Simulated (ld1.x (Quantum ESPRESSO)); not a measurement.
# A TM potential for samarium, from input to tests

Aim: build the potential from the settings below, then test how well it stands in for the atom: other configurations, scattering, ghost states and the plane-wave cutoff that it needs.

Method: ld1.x (Quantum ESPRESSO) 7.5, PBEsol, scalar-relativistic.

### 1 The atom and the settings

Typed settings, in words:

```json
{
 "element": "samarium (Sm, Z = 62)",
 "type": "norm-conserving Troullier–Martins (Kleinman–Bylander form)",
 "frozen core": "[Xe]",
 "valence charge": "8",
 "reference configuration": "4f6 5d0 6s2 6p0",
 "partial waves": "6s (bound): rc 2.75 bohr; 6p (bound, empty): rc 3.30 bohr; 4f (bound): rc 1.30 bohr; 5d (bound, empty): rc 2.70 bohr",
 "local potential": "the d channel",
 "core correction": "Bessel-smoothed model core inside 0.95 bohr"
}
```

The nodes and maxima of the atom's own shells, from an earlier all-electron run, set the scale for the radii.

All-electron outer shells of the reference configuration (PBEsol, scalar-relativistic, ld1.x):

```json
{"shell": "5s", "level (eV)": "-43.30", "outermost node (bohr)": "0.69", "outermost maximum (bohr)": "1.27"}
{"shell": "5p", "level (eV)": "-23.25", "outermost node (bohr)": "0.74", "outermost maximum (bohr)": "1.43"}
{"shell": "6s", "level (eV)": "-3.60", "outermost node (bohr)": "1.70", "outermost maximum (bohr)": "3.66"}
{"shell": "4f", "level (eV)": "-2.51", "outermost node (bohr)": "–", "outermost maximum (bohr)": "0.61"}
{"shell": "5d", "level (eV)": "-1.70", "outermost node (bohr)": "0.84", "outermost maximum (bohr)": "2.17"}
{"shell": "6p", "level (eV)": "-1.19", "outermost node (bohr)": "2.06", "outermost maximum (bohr)": "4.94"}
```

### 2 Generating the potential

Sm.in reads:

```
 &input
   title='Sm', zed=62., rel=1, dft='PBESOL', iswitch=3,
   config='[Xe] 4f6 5d0 6s2 6p0',
   nld=4, rlderiv=3.60, eminld=-2.0, emaxld=5.0, deld=0.02
 /
 &inputp
   pseudotype=2, tm=.true., lloc=2,
   nlcc=.true., new_core_ps=.true., rcore=0.95,
   file_pseudopw='Sm.UPF', file_wfcaegen='ae.wfc', file_wfcncgen='nc.wfc', file_beta='beta', file_chi='chi'
 /
4
6S  1  0   2.00   0.00  2.75  2.75  0.0
6P  2  1   0.00   0.00  3.30  3.30  0.0
4F  4  3   6.00   0.00  1.30  1.30  0.0
5D  3  2   0.00   0.00  2.70  2.70  0.0
 &test
   configts(1)='4f6 5d0 6s2 6p0'
 /
```

Run with:

```
ld1.x < Sm.in > Sm.out
```

The output, Sm.out (without the banner and most projector matrices):

```text
     Program LD1 v.7.5
     --------------------------- All-electron run ----------------------------

     Sm
     scalar relativistic calculation

     atomic number is 62.00
     dft =PBESOL   lsd =0 sic =0 latt =0  beta=0.20 tr2=1.0E-14
     Exchange-correlation= PBESOL
                           (   1   4  10   8   0   0   0)
     mesh =1259 r(mesh) =  99.27220 a.u. xmin = -7.00 dx = 0.01250
     1 Ry =  13.60569312 eV, c = 137.03599908

     n l     nl                  e(Ry)          e(Ha)          e(eV)
     1 0     1S 1( 2.00)     -3429.4609     -1714.7305    -46660.1929
     2 0     2S 1( 2.00)      -560.4290      -280.2145     -7625.0243
     2 1     2P 1( 6.00)      -499.9710      -249.9855     -6802.4517
     3 0     3S 1( 2.00)      -122.7710       -61.3855     -1670.3848
     3 1     3P 1( 6.00)      -103.8747       -51.9373     -1413.2867
     4 0     4S 1( 2.00)       -24.3776       -12.1888      -331.6737
     4 1     4P 1( 6.00)       -18.1675        -9.0837      -247.1809
     3 2     3D 1(10.00)       -78.2849       -39.1424     -1065.1201
     5 0     5S 1( 2.00)        -3.1824        -1.5912       -43.2991
     5 1     5P 1( 6.00)        -1.7085        -0.8543       -23.2454
     4 2     4D 1(10.00)        -9.4584        -4.7292      -128.6883
     4 3     4F 1( 6.00)        -0.1844        -0.0922        -2.5083
     5 2     5D 1( 0.00)        -0.1249        -0.0624        -1.6991
     6 0     6S 1( 2.00)        -0.2646        -0.1323        -3.6004
     6 1     6P 1( 0.00)        -0.0876        -0.0438        -1.1916

     final scf error:  2.8E-15 reached in  29 iterations

     Etot =  -20847.073605 Ry,  -10423.536802 Ha, -283638.885979 eV

     Ekin =   22284.230085 Ry,   11142.115042 Ha,  303192.396016 eV
     Encl =  -50759.764611 Ry,  -25379.882306 Ha, -690621.780299 eV
     Eh   =    8091.569994 Ry,    4045.784997 Ha,  110091.418222 eV
     Exc  =    -463.109072 Ry,    -231.554536 Ha,   -6300.919916 eV

     normalization and overlap integrals

     s(1S/1S) =  1.000000  <r> =   0.0227  <r2> =    0.0007  r(max) =   0.0144
     s(2S/2S) =  1.000000  <r> =   0.0970  <r2> =    0.0111  r(max) =   0.0819
     s(2P/2P) =  1.000000  <r> =   0.0855  <r2> =    0.0089  r(max) =   0.0662
     s(3S/3S) =  1.000000  <r> =   0.2550  <r2> =    0.0743  r(max) =   0.2341
     s(3P/3P) =  1.000000  <r> =   0.2534  <r2> =    0.0744  r(max) =   0.2283
     s(4S/4S) =  1.000000  <r> =   0.5793  <r2> =    0.3787  r(max) =   0.5408
     s(4P/4P) =  1.000000  <r> =   0.6134  <r2> =    0.4280  r(max) =   0.5615
     s(3D/3D) =  1.000000  <r> =   0.2310  <r2> =    0.0628  r(max) =   0.1869
     s(5S/5S) =  1.000000  <r> =   1.4093  <r2> =    2.2363  r(max) =   1.2654
     s(5P/5P) =  1.000000  <r> =   1.6611  <r2> =    3.1422  r(max) =   1.4339
     s(4D/4D) =  1.000000  <r> =   0.6709  <r2> =    0.5225  r(max) =   0.5903
     s(4F/4F) =  1.000000  <r> =   1.0190  <r2> =    1.4706  r(max) =   0.6129
     s(5D/5D) =  1.000000  <r> =   3.3263  <r2> =   13.9297  r(max) =   2.1660
     s(6S/6S) =  1.000000  <r> =   4.2999  <r2> =   20.9977  r(max) =   3.6615
     s(6P/6P) =  1.000000  <r> =   5.9959  <r2> =   41.4113  r(max) =   4.9425

     ------------------------ End of All-electron run ------------------------

     --------------------- Generating NC pseudopotential ---------------------

      Generating local pot.: lloc=2, matching radius rcloc =   2.7000

      Computing core charge for nlcc:

       r > 0.96 : true rho core
      Core charge pseudized with two Bessel functions
      Integrated core pseudo-charge :  27.59

      Wfc   6S  rcut= 2.781  Using Troullier-Martins method

      Wfc   6P  rcut= 3.313  Using Troullier-Martins method

      Wfc   4F  rcut= 1.314  Using Troullier-Martins method

     ------------------- End of pseudopotential generation -------------------

     [... the all-electron block is printed once more ...]


     Computing logarithmic derivative in   3.59353
     Computing logarithmic derivative in   3.59353
     Computing the partial wave expansion
     R is outside the sphere for l=    0 j= 0.00
     R is outside the sphere for l=    1 j= 0.00
       no projector for channel:   2
     R is outside the sphere for l=    3 j= 0.00

     ---------------------- Testing the pseudopotential ----------------------

     Sm
     scalar relativistic calculation

     atomic number is 62.00   valence charge is  8.00
     dft =PBESOL   lsd =0 sic =0 latt =0  beta=0.20 tr2=1.0E-14
     mesh =1259 r(mesh) =  99.27220 xmin = -7.00 dx = 0.01250

     n l     nl             e AE (Ry)        e PS (Ry)    De AE-PS (Ry)
     4 3     4F   1( 6.00)       -0.18435       -0.18434       -0.00001
     3 2     5D   1( 0.00)       -0.12488       -0.12488       -0.00000
     1 0     6S   1( 2.00)       -0.26463       -0.26463       -0.00000
     2 1     6P   1( 0.00)       -0.08758       -0.08758       -0.00000

     eps = 8.1E-15  iter =  9

     Etot =  -20847.073605 Ry,  -10423.536802 Ha, -283638.885979 eV
     Etotps =  -108.244691 Ry,     -54.122346 Ha,   -1472.744049 eV

     Ekin =     147.761453 Ry,      73.880726 Ha,    2010.396983 eV
     Encl =     -94.963188 Ry,     -47.481594 Ha,   -1292.039991 eV
     Ehrt =      39.758164 Ry,      19.879082 Ha,     540.937384 eV
     Ecxc =     -84.604910 Ry,     -42.302455 Ha,   -1151.108442 eV
     (Ecc =     -67.574803 Ry,     -33.787401 Ha,    -919.402027 eV)
     Epseu=    -116.196211 Ry,     -58.098105 Ha,   -1580.929983 eV

     ---------------------- End of pseudopotential test ----------------------
```

Wall time 3.5 s (1 thread of Neoverse-V1, shared host). (Generation and the later configuration tests together.)

All-electron and pseudo partial waves u(r) = r·R(r), from the program's wave files:

```
r (bohr)    5d AE   5d PS
   0.165   0.1417  0.0017
   0.330  -0.0975  0.0131
   0.495  -0.2280  0.0415
   0.660  -0.1610  0.0900
   0.825  -0.0115  0.1570
   0.990   0.1449  0.2361
   1.155   0.2786  0.3184
   1.320   0.3821  0.3950
   1.485   0.4569  0.4591
   1.650   0.5075  0.5069
   1.815   0.5390  0.5384
   1.980   0.5557  0.5556
   2.145   0.5615  0.5616
   2.310   0.5594  0.5595
   2.475   0.5519  0.5519
   2.640   0.5406  0.5406
   2.805   0.5269  0.5269
   2.970   0.5118  0.5118
   3.135   0.4959  0.4959
   3.300   0.4795  0.4795
   3.465   0.4629  0.4629
   3.630   0.4462  0.4462
   3.795   0.4295  0.4295
   3.960   0.4128  0.4128
   4.125   0.3962  0.3962
   4.290   0.3798  0.3798
```

(Part 1 of 2 ends here.)
